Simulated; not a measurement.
**KSrH3: response at fixed volumes**

Program: an electronic-structure code. Level of theory: DFT PBE, scalar-relativistic, plane waves, PAW. These are calculated values, not measurements.

## 1. The structure to begin with

Symmetry: Pm-3m, No. 221, cubic system. The conventional cell has a = 5.060 Å, b = 5.060 Å, c = 5.060 Å, α = 90.00°, β = 90.00°, γ = 90.00°. K (site symmetry m-3m) is surrounded by 12 H at 3.58 Å. Sr (site symmetry m-3m) has 6 H at 2.53 Å as nearest neighbours. H (site symmetry 4/mmm) is surrounded by 2 Sr at 2.53 Å and 4 K at 3.58 Å.

Structure file:

```
K Sr H
1.0
     5.06000    0.00000    0.00000
     0.00000    5.06000    0.00000
     0.00000    0.00000    5.06000
K Sr H
1 1 3
Direct
  0.00000 0.00000 0.00000
  0.50000 0.50000 0.50000
  0.50000 0.50000 0.00000
  0.50000 0.00000 0.50000
  0.00000 0.50000 0.50000
```

This is a trial structure built by rule; it need not be a known or stable form of this composition.

The cell is the ideal cubic perovskite prototype; whether it is the stable structure of this composition wasn't checked.

## 2. Coarse point 1 of the search for the rest volume

input.yaml reads:

```yaml
crystal:
  lattice:
    - [5.06, 0.0, 0.0]
    - [0.0, 5.06, 0.0]
    - [0.0, 0.0, 5.06]
  atoms:
    - { symbol: K, position: [0.0, 0.0, 0.0] }
    - { symbol: Sr, position: [0.5, 0.5, 0.5] }
    - { symbol: H, position: [0.5, 0.5, 0.0] }
    - { symbol: H, position: [0.5, 0.0, 0.5] }
    - { symbol: H, position: [0.0, 0.5, 0.5] }
basis:
  ecutwfc: 420
kpoints:
  mp_grid: { grid: [4, 4, 4] }
hamiltonian:
  xc: pbe
scf:
  occupations: { method: gaussian, width: 0.05 }
output:
  forces: true
  stress: true
  eigenvalues: true
```

The run is started by

```
> dft run input.yaml --threads 1 --pin off --max-ram 1228MiB --backend cpu --events-out ev --progress --plain --runs-dir out
```

What time and memory should one allow on 1 thread of an Arm CPU, shared host?

About 3 s, with a peak of 0.38 GiB.
